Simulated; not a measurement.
**ZrB: the effect of functional**

ZrB:

```
Zr B
1.0
     0.00000    2.29358    2.29358
     2.29358    0.00000    2.29358
     2.29358    2.29358    0.00000
Zr B
1 1
Direct
  0.00000 0.00000 0.00000
  0.50000 0.50000 0.50000
```

The cell isn't the ideal one: volume scaled by 0.96.

Alike in all runs:

- Program: an electronic-structure code
- Task: single point
- Potentials or basis: built-in PAW
- k mesh: 10 × 10 × 10
- Occupations: fermi-dirac, width 0.05 eV
- Spin: no spin polarisation

| functional | cutoff | pressure (GPa) |
| --- | --- | --- |
| LDA | 420 eV (not typed: the program's choice for these potentials) | 36.8 |
| PBE | 420 eV (not typed: the program's choice for these potentials) | 47.0 |
| PBEsol | 420 eV (not typed: the program's choice for these potentials) | ? |
| r2SCAN | 500 eV (not typed: the program's choice for these potentials) | 49.1 |

What does the run with functional PBEsol give?

Pressure 41.2 GPa.

Caveats: the PAW data sets come from PBE, with cores solved anew for the run's functional, which leaves a small shift of forces and pressure (some runs).

Wall time of the runs with 2 atoms in the input: PBE single point, 0.64 s; LDA single point, 0.65 s; PBEsol single point, 0.72 s; r2SCAN single point, 1.6 s. They ran on 2 threads of Arm Neoverse V1. This isn't a like-for-like benchmark. The hosts were shared, so the times are rough. The program was a development build.
